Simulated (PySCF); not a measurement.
# CrBr6−: ligand-field states, part 2 of 2

PySCF 2.14.0. Atoms count from 0. Earlier steps stand in the parts before.

### 5 Ligand-field states: state-averaged CASSCF (polar angle and twist at [54.7356, 45]°) in water

Job settings and geometry (Å):

```
{"job": {"kind": "lf", "basis": {"metal": "x2c-TZVPall", "ligand": "x2c-SVPall"}, "nevpt": true, "solvent": "water", "reuse": true}, "charge": -1, "metal": "Cr", "open_shell": "d1"}
Cr     0.000000     0.000000     0.000000
Br     1.772709    -0.734280     1.356773
Br    -0.250449     1.902351     1.356773
Br    -1.522260    -1.168071     1.356773
Br     1.772709     0.734280    -1.356773
Br    -1.522260     1.168071    -1.356773
Br    -0.250449    -1.902351    -1.356773
```

Method: state-averaged CASSCF of the metal d shell, SC-NEVPT2 on the averaged canonical orbitals, state-interaction spin-orbit coupling.

The program printed:

```text
basis functions 240, electrons 235, active (1e, 5o)
start from the orbitals of the previous structure
stage 1: DIIS on the effective Fock matrix, level shift 0.30
cycle   1  E = -16667.5272672997  dE = -1.667e+04  max|g| = 2.298e+00
cycle   2  E = -16671.8505564004  dE = -4.323e+00  max|g| = 7.471e-01
cycle   3  E = -16671.9307847733  dE = -8.023e-02  max|g| = 1.335e+00
cycle   4  E = -16671.5042244505  dE =  4.266e-01  max|g| = 1.174e+00
cycle   5  E = -16671.1541641224  dE =  3.501e-01  max|g| = 1.332e+00
cycle   6  E = -16668.6837578303  dE =  2.470e+00  max|g| = 3.475e+00
cycle   7  E = -16666.6511688515  dE =  2.033e+00  max|g| = 4.382e+00
cycle   8  E = -16665.6498006064  dE =  1.001e+00  max|g| = 4.688e+00
cycle   9  E = -16665.3198412064  dE =  3.300e-01  max|g| = 4.729e+00
cycle  10  E = -16666.8987558603  dE = -1.579e+00  max|g| = 4.430e+00
...
cycle  32  E = -16673.5802820439  dE = -3.190e-04  max|g| = 4.646e-03
cycle  33  E = -16673.5803608466  dE = -7.880e-05  max|g| = 3.247e-03
cycle  34  E = -16673.5803917672  dE = -3.092e-05  max|g| = 1.490e-03
cycle  35  E = -16673.5804020745  dE = -1.031e-05  max|g| = 6.256e-04
cycle  36  E = -16673.5804043002  dE = -2.226e-06  max|g| = 3.190e-04
cycle  37  E = -16673.5804047584  dE = -4.582e-07  max|g| = 1.457e-04
cycle  38  E = -16673.5804048880  dE = -1.296e-07  max|g| = 8.414e-05
cycle  39  E = -16673.5804049353  dE = -4.735e-08  max|g| = 3.480e-05
cycle  40  E = -16673.5804049480  dE = -1.267e-08  max|g| = 2.337e-05
cycle  41  E = -16673.5804049508  dE = -2.772e-09  max|g| = 2.066e-05
cycle  42  E = -16673.5804049519  dE = -1.073e-09  max|g| = 9.850e-06
converged average energy = -16673.5804049519

 mult deg   label        CASSCF/cm-1   NEVPT2/cm-1
   2   1   2A1                 0.0           0.0
   2   2   2E               -134.5        1511.4
   2   2   2E              23441.8       24044.1

spin-orbit levels / cm-1
      0.00  x2  2A1 0.98
   1395.62  x2  2E 1.00
   1712.94  x2  2E 0.98
  24068.86  x2  2E 1.00
  24076.89  x2  2E 1.00
```

Wall time 1.9 min (1 thread of Arm Neoverse V1, shared host); peak memory 0.79 GiB.

Warnings kept with the result: an active orbital is not mainly the metal shell.

An active orbital is only 53 % metal, under the run's own bar for a metal shell, so levels, ζ, ground spin and magnetism of this run may not be those of the metal's shell and are not read here.

### 6 Ligand-field states: state-averaged CASSCF (polar angle and twist at [52, 30]°) in water

Job settings and geometry (Å):

```
{"job": {"kind": "lf", "basis": {"metal": "x2c-TZVPall", "ligand": "x2c-SVPall"}, "nevpt": true, "solvent": "water", "reuse": true}, "charge": -1, "metal": "Cr", "open_shell": "d1"}
Cr     0.000000     0.000000     0.000000
Br     1.788726    -0.479288     1.446804
Br    -0.479288     1.788726     1.446804
Br    -1.309438    -1.309438     1.446804
Br     1.788726     0.479288    -1.446804
Br    -1.309438     1.309438    -1.446804
Br    -0.479288    -1.788726    -1.446804
```

Method: state-averaged CASSCF of the metal d shell, SC-NEVPT2 on the averaged canonical orbitals, state-interaction spin-orbit coupling.

The program printed:

```text
basis functions 240, electrons 235, active (1e, 5o)
start from the orbitals of the previous structure
stage 1: DIIS on the effective Fock matrix, level shift 0.30
cycle   1  E = -16668.8032876815  dE = -1.667e+04  max|g| = 1.955e+00
cycle   2  E = -16671.3547669428  dE = -2.551e+00  max|g| = 1.313e+00
cycle   3  E = -16671.0634252367  dE =  2.913e-01  max|g| = 1.854e+00
cycle   4  E = -16671.2004412353  dE = -1.370e-01  max|g| = 1.454e+00
cycle   5  E = -16671.7037011242  dE = -5.033e-01  max|g| = 1.734e+00
cycle   6  E = -16671.0913920849  dE =  6.123e-01  max|g| = 2.267e+00
cycle   7  E = -16670.3641224885  dE =  7.273e-01  max|g| = 2.439e+00
cycle   8  E = -16669.8531112771  dE =  5.110e-01  max|g| = 2.558e+00
cycle   9  E = -16669.3556228965  dE =  4.975e-01  max|g| = 3.171e+00
cycle  10  E = -16668.7448641802  dE =  6.108e-01  max|g| = 2.609e+00
...
cycle  39  E = -16673.5656246082  dE = -3.961e-04  max|g| = 1.112e-02
cycle  40  E = -16673.5658117822  dE = -1.872e-04  max|g| = 4.227e-03
cycle  41  E = -16673.5658724105  dE = -6.063e-05  max|g| = 2.522e-03
cycle  42  E = -16673.5658911116  dE = -1.870e-05  max|g| = 1.432e-03
cycle  43  E = -16673.5658982033  dE = -7.092e-06  max|g| = 9.471e-04
cycle  44  E = -16673.5659002339  dE = -2.031e-06  max|g| = 2.970e-04
cycle  45  E = -16673.5659006379  dE = -4.040e-07  max|g| = 1.320e-04
cycle  46  E = -16673.5659007138  dE = -7.581e-08  max|g| = 6.977e-05
cycle  47  E = -16673.5659007369  dE = -2.313e-08  max|g| = 3.812e-05
cycle  48  E = -16673.5659007444  dE = -7.560e-09  max|g| = 1.999e-05
cycle  49  E = -16673.5659007466  dE = -2.157e-09  max|g| = 9.272e-06
converged average energy = -16673.5659007466

 mult deg   label        CASSCF/cm-1   NEVPT2/cm-1
   2   1   2A1                 0.0           0.0
   2   2   2E               -570.5        4639.9
   2   1   2D              21080.4       23865.1
   2   1   2D              21076.8       23869.7

spin-orbit levels / cm-1
      0.00  x2  2A1 1.00
   4543.27  x2  2E 1.00
   4752.62  x2  2E 1.00
  23822.29  x2  2D 0.52 2D 0.48
  23923.42  x2  2D 0.52 2D 0.48
```

Wall time 2.1 min (1 thread of Arm Neoverse V1, shared host); peak memory 0.79 GiB.

Warnings kept with the result: an active orbital is not mainly the metal shell.

An active orbital is only 53 % metal, under the run's own bar for a metal shell, so levels, ζ, ground spin and magnetism of this run may not be those of the metal's shell and are not read here.

### 7 Ligand-field states: state-averaged CASSCF (polar angle and twist at [50, 15]°) in water

Job settings and geometry (Å):

```
{"job": {"kind": "lf", "basis": {"metal": "x2c-TZVPall", "ligand": "x2c-SVPall"}, "nevpt": true, "solvent": "water", "reuse": true}, "charge": -1, "metal": "Cr", "open_shell": "d1"}
Cr     0.000000     0.000000     0.000000
Br     1.784803    -0.234974     1.510551
Br    -0.688908     1.663172     1.510551
Br    -1.095895    -1.428198     1.510551
Br     1.784803     0.234974    -1.510551
Br    -1.095895     1.428198    -1.510551
Br    -0.688908    -1.663172    -1.510551
```

Method: state-averaged CASSCF of the metal d shell, SC-NEVPT2 on the averaged canonical orbitals, state-interaction spin-orbit coupling.

The program printed:

```text
basis functions 240, electrons 235, active (1e, 5o)
start from the orbitals of the previous structure
stage 1: DIIS on the effective Fock matrix, level shift 0.30
cycle   1  E = -16669.3936552354  dE = -1.667e+04  max|g| = 1.733e+00
cycle   2  E = -16672.1766341058  dE = -2.783e+00  max|g| = 5.151e-01
cycle   3  E = -16672.7273627703  dE = -5.507e-01  max|g| = 9.371e-01
cycle   4  E = -16672.1524967643  dE =  5.749e-01  max|g| = 1.307e+00
cycle   5  E = -16672.1878407877  dE = -3.534e-02  max|g| = 1.307e+00
cycle   6  E = -16671.3099541179  dE =  8.779e-01  max|g| = 1.422e+00
cycle   7  E = -16668.8382260878  dE =  2.472e+00  max|g| = 2.105e+00
cycle   8  E = -16666.6825357684  dE =  2.156e+00  max|g| = 3.154e+00
cycle   9  E = -16665.8824220082  dE =  8.001e-01  max|g| = 3.176e+00
cycle  10  E = -16665.6023840300  dE =  2.800e-01  max|g| = 3.226e+00
...
cycle  32  E = -16673.5510680800  dE = -2.224e-04  max|g| = 5.838e-03
cycle  33  E = -16673.5511672308  dE = -9.915e-05  max|g| = 3.942e-03
cycle  34  E = -16673.5512000851  dE = -3.285e-05  max|g| = 1.582e-03
cycle  35  E = -16673.5512086724  dE = -8.587e-06  max|g| = 6.048e-04
cycle  36  E = -16673.5512104137  dE = -1.741e-06  max|g| = 2.208e-04
cycle  37  E = -16673.5512108391  dE = -4.255e-07  max|g| = 1.090e-04
cycle  38  E = -16673.5512109354  dE = -9.632e-08  max|g| = 6.148e-05
cycle  39  E = -16673.5512109570  dE = -2.160e-08  max|g| = 4.034e-05
cycle  41  E = -16673.5512109614  dE = -4.326e-09  max|g| = 3.073e-05
cycle  42  E = -16673.5512109652  dE = -3.871e-09  max|g| = 1.234e-05
cycle  43  E = -16673.5512109658  dE = -5.966e-10  max|g| = 3.364e-06
converged average energy = -16673.5512109658

 mult deg   label        CASSCF/cm-1   NEVPT2/cm-1
   2   1   2A1                 0.0           0.0
   2   2   2E               -694.5        7543.0
   2   1   2D              19246.4       24145.8
   2   1   2D              19239.9       24152.8

spin-orbit levels / cm-1
      0.00  x2  2A1 1.00
   7481.21  x2  2E 1.00
   7607.53  x2  2E 1.00
  24072.25  x2  2D 0.52 2D 0.48
  24228.34  x2  2D 0.52 2D 0.48
```

Run time: 1.8 min. Hardware: 1 thread of Arm Neoverse V1, shared host; peak memory 0.78 GiB.

Warnings kept with the result: an active orbital is not mainly the metal shell.

An active orbital is only 53 % metal, under the run's own bar for a metal shell, so levels, ζ, ground spin and magnetism of this run may not be those of the metal's shell and are not read here.

### 8 Ligand-field states: state-averaged CASSCF (polar angle and twist at [49.1, 0]°) in water

Job settings and geometry (Å):

```
{"job": {"kind": "lf", "basis": {"metal": "x2c-TZVPall", "ligand": "x2c-SVPall"}, "nevpt": true, "solvent": "water", "reuse": true}, "charge": -1, "metal": "Cr", "open_shell": "d1"}
Cr     0.000000     0.000000     0.000000
Br     1.776256     0.000000     1.538641
Br    -0.888128     1.538283     1.538641
Br    -0.888128    -1.538283     1.538641
Br     1.776256     0.000000    -1.538641
Br    -0.888128     1.538283    -1.538641
Br    -0.888128    -1.538283    -1.538641
```

Method: state-averaged CASSCF of the metal d shell, SC-NEVPT2 on the averaged canonical orbitals, state-interaction spin-orbit coupling.

The program printed:

```text
basis functions 240, electrons 235, active (1e, 5o)
start from the orbitals of the previous structure
stage 1: DIIS on the effective Fock matrix, level shift 0.30
cycle   1  E = -16669.8595554726  dE = -1.667e+04  max|g| = 2.092e+00
cycle   2  E = -16672.2296488027  dE = -2.370e+00  max|g| = 5.798e-01
cycle   3  E = -16672.5703895102  dE = -3.407e-01  max|g| = 9.863e-01
cycle   4  E = -16672.2191052638  dE =  3.513e-01  max|g| = 9.871e-01
cycle   5  E = -16672.2036245714  dE =  1.548e-02  max|g| = 1.024e+00
cycle   6  E = -16671.4033149190  dE =  8.003e-01  max|g| = 1.530e+00
cycle   7  E = -16669.2129275458  dE =  2.190e+00  max|g| = 2.079e+00
cycle   8  E = -16666.8911886305  dE =  2.322e+00  max|g| = 2.712e+00
cycle   9  E = -16665.7167292973  dE =  1.174e+00  max|g| = 3.305e+00
cycle  10  E = -16665.0637423466  dE =  6.530e-01  max|g| = 3.047e+00
...
cycle  32  E = -16673.5437059675  dE = -1.142e-04  max|g| = 4.837e-03
cycle  33  E = -16673.5437553793  dE = -4.941e-05  max|g| = 2.471e-03
cycle  34  E = -16673.5437714463  dE = -1.607e-05  max|g| = 9.742e-04
cycle  35  E = -16673.5437750414  dE = -3.595e-06  max|g| = 3.844e-04
cycle  36  E = -16673.5437758831  dE = -8.417e-07  max|g| = 1.693e-04
cycle  37  E = -16673.5437760986  dE = -2.155e-07  max|g| = 1.089e-04
cycle  38  E = -16673.5437761557  dE = -5.706e-08  max|g| = 6.474e-05
cycle  39  E = -16673.5437761730  dE = -1.735e-08  max|g| = 4.332e-05
cycle  40  E = -16673.5437761759  dE = -2.830e-09  max|g| = 4.415e-05
cycle  41  E = -16673.5437761784  dE = -2.499e-09  max|g| = 1.756e-05
cycle  42  E = -16673.5437761794  dE = -1.019e-09  max|g| = 3.623e-06
converged average energy = -16673.5437761794

 mult deg   label        CASSCF/cm-1   NEVPT2/cm-1
   2   1   2A1'                0.0           0.0
   2   2   2E'              -649.1        8750.3
   2   2   2E''            18568.5       24345.6

spin-orbit levels / cm-1
      0.00  x2  2A1' 1.00
   8703.33  x2  2E' 1.00
   8797.20  x2  2E' 1.00
  24257.88  x2  2E'' 1.00
  24433.72  x2  2E'' 1.00
```

Wall time 1.8 min (1 thread of Arm Neoverse V1, shared host); peak memory 0.78 GiB.

Warnings kept with the result: an active orbital is not mainly the metal shell.

An active orbital is only 53 % metal, under the run's own bar for a metal shell, so levels, ζ, ground spin and magnetism of this run may not be those of the metal's shell and are not read here.

### 9 What came out

The summary covers parts 1 to 2.

| quantity | value |
| --- | --- |
| ligand-field states | no level gives a usable value |

In words: Steps 2, 3, 4, 5, 6, 7, 8 are set aside: its active space failed the test for the metal's shell.
